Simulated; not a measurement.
# Ba3GaSi2: one candidate of a structure search, part 3 of 3

Where does this trial cell of Ba3GaSi2 go when cell and atoms are let free?

DFT PBE, scalar-relativistic, plane waves, PAW. The steps go on from the part before.

### Step 4. Final relaxation

The end of the coarse run is made exact in the group found at a tolerance of 0.06 Å and reduced to its primitive cell.

The input, input.yaml:

```yaml
crystal:
  lattice:
    - [8.9464011752, 0.0, 0.0]
    - [-4.4732005876, 7.7478106901, 0.0]
    - [0.0, 0.0, 3.9802825862]
  atoms:
    - { symbol: Ba, position: [0.5, 0.0, 0.5] }
    - { symbol: Ba, position: [0.5, 0.5, 0.5] }
    - { symbol: Ba, position: [0.0, 0.5, 0.5] }
    - { symbol: Ga, position: [0.0, 0.0, 0.0] }
    - { symbol: Si, position: [0.3333333333, 0.6666666667, 0.0] }
    - { symbol: Si, position: [0.6666666667, 0.3333333333, 0.0] }
basis:
  ecutwfc: 420
kpoints:
  mp_grid: { grid: [6, 6, 10] }
hamiltonian:
  xc: pbe
scf:
  occupations: { method: gaussian, width: 0.1 }
output:
  forces: true
  stress: true
  eigenvalues: true
relax:
  adjacent_minimum: "off"
  f_tol: 0.01
  max_steps: 80
  cell: { stress_tol: 0.05 }
```

Command:

```bash
dft run input.yaml --threads 1 --pin off --max-ram 2048MiB --backend cpu --events-out ev --progress --plain --runs-dir out
```

What it wrote:

```text
Warning: RAYON_NUM_THREADS=1 ignored (pool sized by the plan → 1); use --threads N
Engine: dft, x86_64-unknown-linux-gnu
Pseudopotentials: kind: paw
Pseudopotential: Ba, paw, valence charge 10, recommended cutoff 420 eV (normal), Ba.paw
Pseudopotential: Ga, paw, valence charge 13, recommended cutoff 420 eV (normal), Ga.paw
Pseudopotential: Si, paw, valence charge 4, recommended cutoff 420 eV (normal), Si.paw
Functional definition: PBE
  parameter kappa = 0.804
  parameter beta = 0.06672455060314922
  exchange = pbe_x(kappa = kappa, mu = beta*pi^2/3)
  correlation = pbe_c(beta = beta)
Crystal: 6 atoms, lattice volume = 275.893 Å³
Basis set: ecut = 420 eV, 5407 PW (Γ), exchange–correlation on 120×120×54 points (8 copies of the dense FFT grid, shifted against one another)
Bands: 32, of which v1, the nominal top of the filled ones, is band 26 counted from 1 (25 counted from 0)
Symmetry: 24 space group operations
Space group: P6/mmm (ITA 191), of the structure as read, at distance tolerance 6.5e-5 Å
k-points: 42 of 360
Non-local potential: Ba, projectors of the file, l = 0: 3, l = 1: 2, l = 2: 2, l = 3: 2
Non-local potential: Ga, projectors of the file, l = 0: 2, l = 1: 2, l = 2: 3, l = 3: 1
Non-local potential: Si, projectors of the file, l = 0: 2, l = 1: 2, l = 2: 2
PAW form: soft (Blöchl's): semilocal exchange-correlation on the pseudo side does not see the compensation charge
PAW one-centre angular grid: Ba, 194 points (default); XC on 64 Gauss nodes
PAW one-centre angular grid: Ga, 590 points (default); XC on 64 Gauss nodes
PAW one-centre angular grid: Si, 110 points (default); XC on 64 Gauss nodes
Initial density: superposition of atomic densities (neutral atoms: chi_scale 0, normalization atom), corrected by the library's trained network
Initial wavefunctions: pseudopotential atomic-orbital guess
Functional: x = pbe(κ = 0.804, μ = 0.2195149727645171), c = pbe(β = 0.06672455060314922)
SCF iter   1: F=—  HF=-22902.205664 eV  |F-HF|=—  |Δ(HF+E_count)|=         —  Δρ=5.42e-3  dr2=6.95e-1  ethr=1.77e-3  ⟨swp⟩=9.8  Hψ=7013  notcnv=0
preconditioner: auto → Kerker (q_TF=auto, 2.059 Å⁻¹)  [metal: Δε(μ)=0.004 eV  Ē_g=10.913 eV  σ=0.100 eV  W_gap=0.02  n_scr=32 (ndim 8)  ℏωp=15.0 eV  f_vac=0.000  D(μ)=8.36/eV (n_scr^D=68)]
SCF iter   2: F=—  HF=-22902.150442 eV  |F-HF|=—  |Δ(HF+E_count)|=   5.52e-2  Δρ=2.16e-3  dr2=4.25e-2  ethr=1.36e-3  ⟨swp⟩=1.1  Hψ=1685  notcnv=0
SCF iter   3: F=—  HF=-22902.144776 eV  |F-HF|=—  |Δ(HF+E_count)|=   5.67e-3  Δρ=1.20e-3  dr2=1.33e-2  ethr=8.33e-5  ⟨swp⟩=1.1  Hψ=1303  notcnv=0  defer=1
SCF iter   4: F=—  HF=-22902.143458 eV  |F-HF|=—  |Δ(HF+E_count)|=   1.32e-3  Δρ=6.57e-4  dr2=1.11e-3  ethr=2.60e-5  ⟨swp⟩=2.0  Hψ=2244  notcnv=0  defer=1
SCF iter   5: F=—  HF=-22902.142779 eV  |F-HF|=—  |Δ(HF+E_count)|=   6.79e-4  Δρ=2.57e-4  dr2=3.17e-4  ethr=2.19e-6  ⟨swp⟩=2.0  Hψ=2088  notcnv=0  defer=1
SCF iter   6: F=—  HF=-22902.142880 eV  |F-HF|=—  |Δ(HF+E_count)|=   1.00e-4  Δρ=5.94e-5  dr2=1.93e-5  ethr=6.21e-7  ⟨swp⟩=2.0  Hψ=1574  notcnv=0  defer=1
SCF iter   7: F=—  HF=-22902.143014 eV  |F-HF|=—  |Δ(HF+E_count)|=   1.34e-4  Δρ=2.05e-5  dr2=3.22e-6  ethr=3.78e-8  ⟨swp⟩=2.0  Hψ=2274  notcnv=0  defer=15
SCF iter   8: F=—  HF=-22902.143016 eV  |F-HF|=—  |Δ(HF+E_count)|=   1.96e-6  Δρ=5.83e-6  dr2=1.38e-7  ethr=6.30e-9  ⟨swp⟩=2.0  Hψ=1576  notcnv=0  defer=17
SCF iter   9: F=-22902.143016 eV  HF=-22902.143016 eV  |F-HF|=9.47e-9  |Δ(HF+E_count)|=   1.67e-7  Δρ=1.37e-6  dr2=9.08e-9  ethr=1.96e-10  ⟨swp⟩=10.7  Hψ=6721  notcnv=0
SCF 1 converged in 9 iterations: F = -22902.143016 eV  dr2 = 9.08e-9
relax step   1: F+E_penalty+E_count = -22902.14301601 eV  Δ(F+E_penalty+E_count) = +0.000e0 eV  max|allowed force component| = 2.390e-17 eV/Å  Δτ_max = 0.0000 Å  P = +0.149 GPa  Ω = 275.893 Å³  (9 SCF iters, dr2 threshold 1.00e-7 eV, accepted)
Crystal: 6 atoms, lattice volume = 277.256 Å³
Basis set: ecut = 420 eV, 5431 PW (Γ), exchange–correlation on 120×120×54 points (8 copies of the dense FFT grid, shifted against one another)
Initial density: handed on by an earlier stage of this run
Initial wavefunctions: those handed on with the density
iter 1 solved again at ethr=7.41e-6 eV; its pass at ethr=3.10e-3 eV (dr2=3.78e-3 eV) is discarded
SCF iter   1: F=—  HF=-22902.144171 eV  |F-HF|=—  |Δ(HF+E_count)|=         —  Δρ=3.50e-4  dr2=3.71e-3  ethr=7.41e-6  ⟨swp⟩=1.0  Hψ=5744  notcnv=0
preconditioner: auto → Kerker (q_TF=auto, 2.057 Å⁻¹)  [metal: Δε(μ)=0.020 eV  Ē_g=3.861 eV  σ=0.100 eV  W_gap=0.11  n_scr=32 (ndim 8)  ℏωp=9.2 eV  f_vac=0.000  D(μ)=7.11/eV (n_scr^D=56)]
SCF iter   2: F=—  HF=-22902.143852 eV  |F-HF|=—  |Δ(HF+E_count)|=   3.19e-4  Δρ=1.21e-4  dr2=4.32e-4  ethr=7.28e-6  ⟨swp⟩=1.0  Hψ=1344  notcnv=0
SCF iter   3: F=—  HF=-22902.143814 eV  |F-HF|=—  |Δ(HF+E_count)|=   3.80e-5  Δρ=5.85e-5  dr2=4.06e-5  ethr=8.47e-7  ⟨swp⟩=1.6  Hψ=1369  notcnv=0
SCF iter   4: F=—  HF=-22902.143934 eV  |F-HF|=—  |Δ(HF+E_count)|=   1.20e-4  Δρ=3.22e-5  dr2=7.01e-6  ethr=7.97e-8  ⟨swp⟩=2.1  Hψ=2284  notcnv=0
SCF iter   5: F=—  HF=-22902.143932 eV  |F-HF|=—  |Δ(HF+E_count)|=   1.41e-6  Δρ=1.14e-5  dr2=1.28e-6  ethr=1.37e-8  ⟨swp⟩=2.0  Hψ=2292  notcnv=0
SCF iter   6: F=—  HF=-22902.143932 eV  |F-HF|=—  |Δ(HF+E_count)|=   2.20e-7  Δρ=3.80e-6  dr2=1.04e-7  ethr=2.51e-9  ⟨swp⟩=2.1  Hψ=2271  notcnv=0
SCF iter   7: F=-22902.143932 eV  HF=-22902.143932 eV  |F-HF|=5.89e-9  |Δ(HF+E_count)|=   4.75e-8  Δρ=1.33e-6  dr2=1.87e-8  ethr=1.35e-10  ⟨swp⟩=5.5  Hψ=5585  notcnv=0
SCF 2 converged in 7 iterations: F = -22902.143932 eV  dr2 = 1.87e-8
relax step   2: F+E_penalty+E_count = -22902.14393239 eV  Δ(F+E_penalty+E_count) = -9.164e-4 eV  max|allowed force component| = 1.388e-17 eV/Å  Δτ_max = 0.0000 Å  P = +0.061 GPa  Ω = 277.256 Å³  energy of the carried Pulay correction = -5.187e-5 eV  (7 SCF iters, dr2 threshold 6.89e-8 eV, accepted)
Crystal: 6 atoms, lattice volume = 278.244 Å³
iter 1 solved again at ethr=4.27e-6 eV; its pass at ethr=3.10e-3 eV (dr2=2.18e-3 eV) is discarded
SCF iter   1: F=—  HF=-22902.144198 eV  |F-HF|=—  |Δ(HF+E_count)|=         —  Δρ=2.62e-4  dr2=2.09e-3  ethr=4.27e-6  ⟨swp⟩=1.9  Hψ=6672  notcnv=0
preconditioner: auto → Kerker (q_TF=auto, 2.056 Å⁻¹)  [metal: Δε(μ)=0.017 eV  Ē_g=3.858 eV  σ=0.100 eV  W_gap=0.09  n_scr=32 (ndim 8)  ℏωp=9.2 eV  f_vac=0.000  D(μ)=7.13/eV (n_scr^D=56)]
SCF iter   2: F=—  HF=-22902.144019 eV  |F-HF|=—  |Δ(HF+E_count)|=   1.79e-4  Δρ=9.03e-5  dr2=2.29e-4  ethr=4.10e-6  ⟨swp⟩=1.0  Hψ=1345  notcnv=0
SCF iter   3: F=—  HF=-22902.143990 eV  |F-HF|=—  |Δ(HF+E_count)|=   2.88e-5  Δρ=5.31e-5  dr2=3.18e-5  ethr=4.49e-7  ⟨swp⟩=2.0  Hψ=1687  notcnv=0
SCF iter   4: F=—  HF=-22902.144012 eV  |F-HF|=—  |Δ(HF+E_count)|=   2.18e-5  Δρ=2.45e-5  dr2=5.99e-6  ethr=6.24e-8  ⟨swp⟩=2.0  Hψ=2211  notcnv=0
SCF iter   5: F=—  HF=-22902.144114 eV  |F-HF|=—  |Δ(HF+E_count)|=   1.02e-4  Δρ=1.05e-5  dr2=6.69e-7  ethr=1.18e-8  ⟨swp⟩=2.0  Hψ=2295  notcnv=0
SCF iter   6: F=—  HF=-22902.144114 eV  |F-HF|=—  |Δ(HF+E_count)|=   2.07e-7  Δρ=6.12e-6  dr2=1.37e-7  ethr=1.31e-9  ⟨swp⟩=2.0  Hψ=2280  notcnv=0
SCF iter   7: F=-22902.144114 eV  HF=-22902.144114 eV  |F-HF|=4.57e-9  |Δ(HF+E_count)|=   2.97e-8  Δρ=1.12e-6  dr2=7.94e-9  ethr=2.48e-11  ⟨swp⟩=4.0  Hψ=6398  notcnv=0
SCF 3 converged in 7 iterations: F = -22902.144114 eV  dr2 = 7.94e-9
relax step   3: F+E_penalty+E_count = -22902.14411399 eV  Δ(F+E_penalty+E_count) = -1.816e-4 eV  max|allowed force component| = 4.163e-17 eV/Å  Δτ_max = 0.0000 Å  P = -0.002 GPa  Ω = 278.244 Å³  energy of the carried Pulay correction = -8.925e-5 eV  (7 SCF iters, dr2 threshold 1.27e-8 eV, accepted)
Basis set: ecut = 420 eV, 5431 PW (Γ), exchange–correlation on 128×128×54 points (8 copies of the dense FFT grid, shifted against one another)
Initial wavefunctions: pseudopotential atomic-orbital guess (no wavefunctions were taken with the density)
iter 1 solved again at ethr=1.85e-7 eV; its pass at ethr=3.10e-3 eV (dr2=9.41e-5 eV) is discarded
SCF iter   1: F=—  HF=-22902.143463 eV  |F-HF|=—  |Δ(HF+E_count)|=         —  Δρ=7.92e-5  dr2=6.07e-7  ethr=1.85e-7  ⟨swp⟩=3.4  Hψ=10961  notcnv=0
preconditioner: auto → Kerker (q_TF=auto, 2.056 Å⁻¹)  [metal: Δε(μ)=0.011 eV  Ē_g=3.860 eV  σ=0.100 eV  W_gap=0.06  n_scr=32 (ndim 8)  ℏωp=9.2 eV  f_vac=0.000  D(μ)=7.29/eV (n_scr^D=56)]
SCF iter   2: F=—  HF=-22902.144049 eV  |F-HF|=—  |Δ(HF+E_count)|=   5.86e-4  Δρ=4.01e-5  dr2=1.50e-7  ethr=1.19e-9  ⟨swp⟩=2.0  Hψ=2400  notcnv=0
SCF iter   3: F=—  HF=-22902.144181 eV  |F-HF|=—  |Δ(HF+E_count)|=   1.32e-4  Δρ=1.52e-5  dr2=3.42e-8  ethr=2.94e-10  ⟨swp⟩=2.1  Hψ=1677  notcnv=0
SCF iter   4: F=—  HF=-22902.144203 eV  |F-HF|=—  |Δ(HF+E_count)|=   2.19e-5  Δρ=1.10e-6  dr2=2.46e-9  ethr=6.71e-11  ⟨swp⟩=2.0  Hψ=2291  notcnv=0
SCF iter   5: F=—  HF=-22902.144203 eV  |F-HF|=—  |Δ(HF+E_count)|=  3.38e-10  Δρ=3.78e-7  dr2=9.88e-10  ethr=4.82e-12  ⟨swp⟩=2.0  Hψ=2238  notcnv=0
SCF iter   6: F=—  HF=-22902.144203 eV  |F-HF|=—  |Δ(HF+E_count)|=   1.72e-9  Δρ=2.00e-7  dr2=8.23e-10  ethr=1.94e-12  ⟨swp⟩=2.0  Hψ=1651  notcnv=0
SCF iter   7: F=—  HF=-22902.144203 eV  |F-HF|=—  |Δ(HF+E_count)|=  2.87e-10  Δρ=6.16e-8  dr2=6.01e-11  ethr=1.61e-12  ⟨swp⟩=1.8  Hψ=1402  notcnv=0
SCF iter   8: F=-22902.144203 eV  HF=-22902.144203 eV  |F-HF|=7.28e-12  |Δ(HF+E_count)|=  1.09e-11  Δρ=2.26e-8  dr2=8.00e-13  ethr=1.00e-12  ⟨swp⟩=5.0  Hψ=5162  notcnv=0
SCF 4 converged in 8 iterations: F = -22902.144203 eV  dr2 = 8.00e-13
relax step   4: F+E_penalty+E_count = -22902.14420288 eV  Δ(F+E_penalty+E_count) = -8.888e-5 eV  max|allowed force component| = 4.626e-17 eV/Å  Δτ_max = 0.0000 Å  P = -0.002 GPa  Ω = 278.244 Å³  stress off target by 8.49e-3 GPa  SCF on the basis re-selected at this cell (its energy is not comparable with the rows above)  (8 SCF iters)
basis re-selected at this cell: Δ(F+E_penalty+E_count) = -8.888e-5 eV, ΔP = +0.000 GPa vs the last step (what re-selecting the basis moved, of the pressure what is left beyond the Pulay correction that the steps carried, after the strain that the cell walked since its last selection, with what the two solves' SCF thresholds leave and, on support functions, any second-order correction that the steps lacked; it is no measure of the basis error at this ecutwfc). The dense FFT grid was sized anew with the basis: this SCF ran on 64×64×27 points, the steps before it on 60×60×27, so part of this shift can come from that change (see relax.cell in the input reference). This SCF's stress stands 8.49e-3 GPa from its target on what of the cell is left free (relax.cell.stress_tol is 5.00e-2 GPa) and its largest allowed force component is 4.63e-17 eV/Å (relax.f_tol is 1.00e-2 eV/Å): within both
SCF converged after 8 iterations
Free energy (F): -22902.144203 eV
Harris-Foulkes:  -22902.144203 eV  (|F-HF|=7.28e-12)
Internal energy: -22902.107772 eV  (E = F + TS)
E sigma→0 (E₀):  -22902.125987 eV
Entropy (-TS):   -0.036431 eV (-6.072 meV/atom)
Fermi energy:    4.558649 eV
--- Per-component energies (eV) ---
  E_band       = -365.616369
  E_kinetic    = 691.582747
  E_local      = -3737.324279  (includes V_loc(G=0)·N_el)
  E_nonlocal   = 644.006433
  E_hartree    = 1549.933607
  E_xc         = -678.582244
  E_vxc        = -550.773787  (∫ρ·V_xc dr)
  E_paw        = -18685.285530  (= ΣΔE_a)
  E_vpaw       = -512.974559  (= ΣTr[D̂ρ^β])
  E_aug_tail   = -0.000107  (compensation charges beyond the density's cutoff)
  E_ewald      = -2686.438400
  E_smearing   = -0.036431  (= −TS)
  E_closure    = 0.000000  (closes the sum)
  Σ components = -22902.144203   (vs F -22902.144203, Δ=0.00e0)
--- Forces (eV/Å), atoms counted from 1 ---
  atom   1  Ba     0.00000000    -0.00000000     0.00000000
  atom   2  Ba    -0.00000000    -0.00000000     0.00000000
  atom   3  Ba     0.00000000     0.00000000     0.00000000
  atom   4  Ga    -0.00000000     0.00000000     0.00000000
  atom   5  Si    -0.00000000    -0.00000000    -0.00000000
  atom   6  Si     0.00000000     0.00000000     0.00000000
  max |Σ_I F_I| component: 4.63e-18 eV/Å
--- Stress (GPa, compression-positive) ---
        0.001967       0.000000       0.000000
       -0.000000       0.001967      -0.000000
       -0.000000      -0.000000      -0.008490
  P = ⅓ Tr σ = -0.0015 GPa (-0.015 kbar)
--- Band table (eV; the first three rows and the last of 42) ---
  k-point 0: bands = ["-23.3119", "-23.2894", "-23.2894", "-10.7161", "-10.7161", "-10.6719", "-10.6719", "-10.6678", "-8.8958", "-8.6922", "-8.6922", "-8.5383", "-8.3918", "-8.3918", "-8.2473", "-8.2042", "-8.2042", "-2.2828", "-1.0055", "-0.9879", "2.9490", "2.9490", "4.2187", "4.2187", "4.9416", "5.1047", "5.5901", "5.5901", "5.8273", "5.8273", "5.9671", "6.3425"]
  k-point 1: bands = ["-23.3064", "-23.2841", "-23.2841", "-10.7161", "-10.7161", "-10.6725", "-10.6725", "-10.6661", "-8.8741", "-8.6831", "-8.6831", "-8.5315", "-8.3821", "-8.3821", "-8.3314", "-8.2769", "-8.2769", "-2.1720", "-1.0731", "-0.9243", "3.1067", "3.1067", "4.1664", "4.1664", "4.8283", "5.0297", "5.4924", "5.4924", "5.6995", "5.9755", "5.9755", "6.4569"]
  k-point 2: bands = ["-23.2920", "-23.2702", "-23.2702", "-10.7159", "-10.7159", "-10.6739", "-10.6739", "-10.6618", "-8.8158", "-8.6591", "-8.6591", "-8.5405", "-8.5135", "-8.4604", "-8.4604", "-8.3566", "-8.3566", "-1.8711", "-1.2529", "-0.7436", "3.5272", "3.5272", "3.9665", "3.9665", "4.2764", "4.6129", "5.3831", "5.3831", "5.5840", "6.3572", "6.3572", "6.6372"]
  k-point 41: bands = ["-23.2436", "-23.2436", "-23.2334", "-10.7156", "-10.7156", "-10.6776", "-10.6776", "-10.6503", "-8.9669", "-8.9669", "-8.9016", "-8.5749", "-8.5462", "-8.5462", "-8.4614", "-8.4614", "-8.3110", "-1.3341", "-1.3341", "-0.1427", "3.1249", "3.1249", "3.6564", "4.0772", "4.0772", "4.1735", "4.3830", "5.9028", "5.9028", "6.6704", "6.6704", "6.8464"]
--- Relaxed structure (3 steps of the walk, 3 accepted, 1 SCFs on fresh bases) ---
  F+E_penalty+E_count = -22902.14420288 eV   max|allowed force component| = 4.626e-17 eV/Å   (the final SCF, on the basis selected at the relaxed cell)
  cell:  # Å, volume = 278.2437 Å³
    - [8.981337606273536, 1.4115853977824469e-33, 3.30840327605261e-35]
    - [-4.490668803136768, 7.778066526997402, -5.474416682059932e-35]
    - [1.4719192320999925e-35, -1.962558976133323e-35, 3.9830215753660916]
  atoms:
    - { symbol: Ba, position: [0.5, -8.458533485674811e-36, 0.5000000000000001] }
    - { symbol: Ba, position: [0.5, 0.49999999999999994, 0.5000000000000001] }
    - { symbol: Ba, position: [-2.7755575615628914e-17, 0.49999999999999994, 0.5000000000000001] }
    - { symbol: Ga, position: [-3.111024287960689e-34, 1.225624239761043e-35, -5.147557589468029e-85] }
    - { symbol: Si, position: [0.33333333333333326, 0.6666666666666666, -2.6727647100921956e-51] }
    - { symbol: Si, position: [0.6666666666666667, 0.33333333333333326, -1.6704779438076223e-52] }
```

Wall time 58 s (1 thread of INTEL XEON PLATINUM 8581C at 2.30GHz (Emerald Rapids), shared host); peak memory 0.73 GiB.

Relaxation path:

| step | energy from step 1 (eV/cell) | largest force component (eV/Å) | pressure (GPa) | volume (Å³) |
| --- | --- | --- | --- | --- |
| 1 | 0.0000 | 0.0000 | 0.15 | 275.89 |
| 2 | -0.0009 | 0.0000 | 0.06 | 277.26 |
| 3 | -0.0011 | 0.0000 | 0.00 | 278.24 |
| 4 | -0.0012 | 0.0000 | 0.00 | 278.24 |

Step 1 is the start. Step 4 repeats the geometry before it on a plane-wave basis chosen anew for that cell, so its energy need not be comparable with the rows above.

|  | before | after | change |
| --- | --- | --- | --- |
| a (Å) | 8.946 | 8.981 | +0.4 % |
| b (Å) | 8.946 | 8.981 | +0.4 % |
| c (Å) | 3.980 | 3.983 | +0.1 % |
| volume (Å³/atom) | 45.98 | 46.37 | +0.9 % |
| shortest distance (Å) | 3.260 | 3.269 | +0.3 % |
| space group (0.01 Å) | P6/mmm | P6/mmm | same |

The run keeps the 24 symmetry operations of the start, so it could not have lowered the symmetry.

### Step 5. Changing settings: accuracy medium

Edit input.yaml of step 4 so:

```diff
@@ -2,5 +2,5 @@
   lattice:
-    - [8.9464011752, 0.0, 0.0]
-    - [-4.4732005876, 7.7478106901, 0.0]
-    - [0.0, 0.0, 3.9802825862]
+    - [8.9813376063, 0.0, 0.0]
+    - [-4.4906688031, 7.778066527, 0.0]
+    - [0.0, 0.0, 3.9830215754]
   atoms:
@@ -22,8 +22,4 @@
   forces: true
+  eigenvalues: true
   stress: true
-  eigenvalues: true
-relax:
-  adjacent_minimum: "off"
-  f_tol: 0.01
-  max_steps: 80
-  cell: { stress_tol: 0.05 }
+accuracy: medium
```

Command:

```bash
dft run input.yaml --threads 1 --pin off --max-ram 2048MiB --backend cpu --events-out ev --progress --plain --runs-dir out
```

What it wrote, shortened:

```text
Warning: RAYON_NUM_THREADS=1 ignored (pool sized by the plan → 1); use --threads N
[...]
Pseudopotentials: kind: paw
Pseudopotential: Ba, paw, valence charge 10, recommended cutoff 420 eV (normal), Ba.paw
Pseudopotential: Ga, paw, valence charge 13, recommended cutoff 420 eV (normal), Ga.paw
Pseudopotential: Si, paw, valence charge 4, recommended cutoff 420 eV (normal), Si.paw
Functional definition: PBE
[...]
Crystal: 6 atoms, lattice volume = 278.244 Å³
[...]
  atom   3  Ba     0.00000000    -0.00000000     0.00000000
  atom   4  Ga     0.00000000     0.00000000     0.00000000
  atom   5  Si    -0.00000000     0.00000000     0.00000000
  atom   6  Si     0.00000000    -0.00000000     0.00000000
[...]
--- Stress (GPa, compression-positive) ---
        0.001941       0.000000       0.000000
       -0.000000       0.001941       0.000000
        0.000000       0.000000      -0.008432
  P = ⅓ Tr σ = -0.0015 GPa (-0.015 kbar)
--- Band table (eV; the first three rows and the last of 42) ---
[...]
```

Wall time 13 s (1 thread of INTEL XEON PLATINUM 8581C at 2.30GHz (Emerald Rapids), shared host); peak memory 0.71 GiB.

| run | ending | energy change | pressure (GPa) | gap (eV) | force (eV/Å) | cycles | time |
| --- | --- | --- | --- | --- | --- | --- | --- |
| step 4 | converged | 0 | 0.0 | 0.00 | 0.00 | - | 58 s |
| variant | converged | 0.0 meV/atom | 0.0 | 0.00 | 0.00 | 9 | 13 s |

The changed input (accuracy level) leaves the energy the same to the digits printed.

### Step 6. What came out

The summary covers parts 1 to 3. Changes of volume or cell count from the first structure of part 1.

| quantity | value |
| --- | --- |
| symmetry at the end (tolerance 0.05 Å) | space group P6/mmm (No. 191) |
| conventional cell | a = 8.981 Å, b = 8.981 Å, c = 3.983 Å, α = 90.00°, β = 90.00°, γ = 120.00° |
| volume | 46.37 Å³/atom |
| energy over the elements | +0.19 eV/atom |
| gap on the mesh | none (metal) |

**Reading.** The space group P6/mmm (No. 191) is kept, and the volume per atom grows by 90.9 % from the first guess. The formation energy is positive, so the separate elements lie lower. No finished test with a distortion of lower symmetry is shown, so the end may be a saddle point.
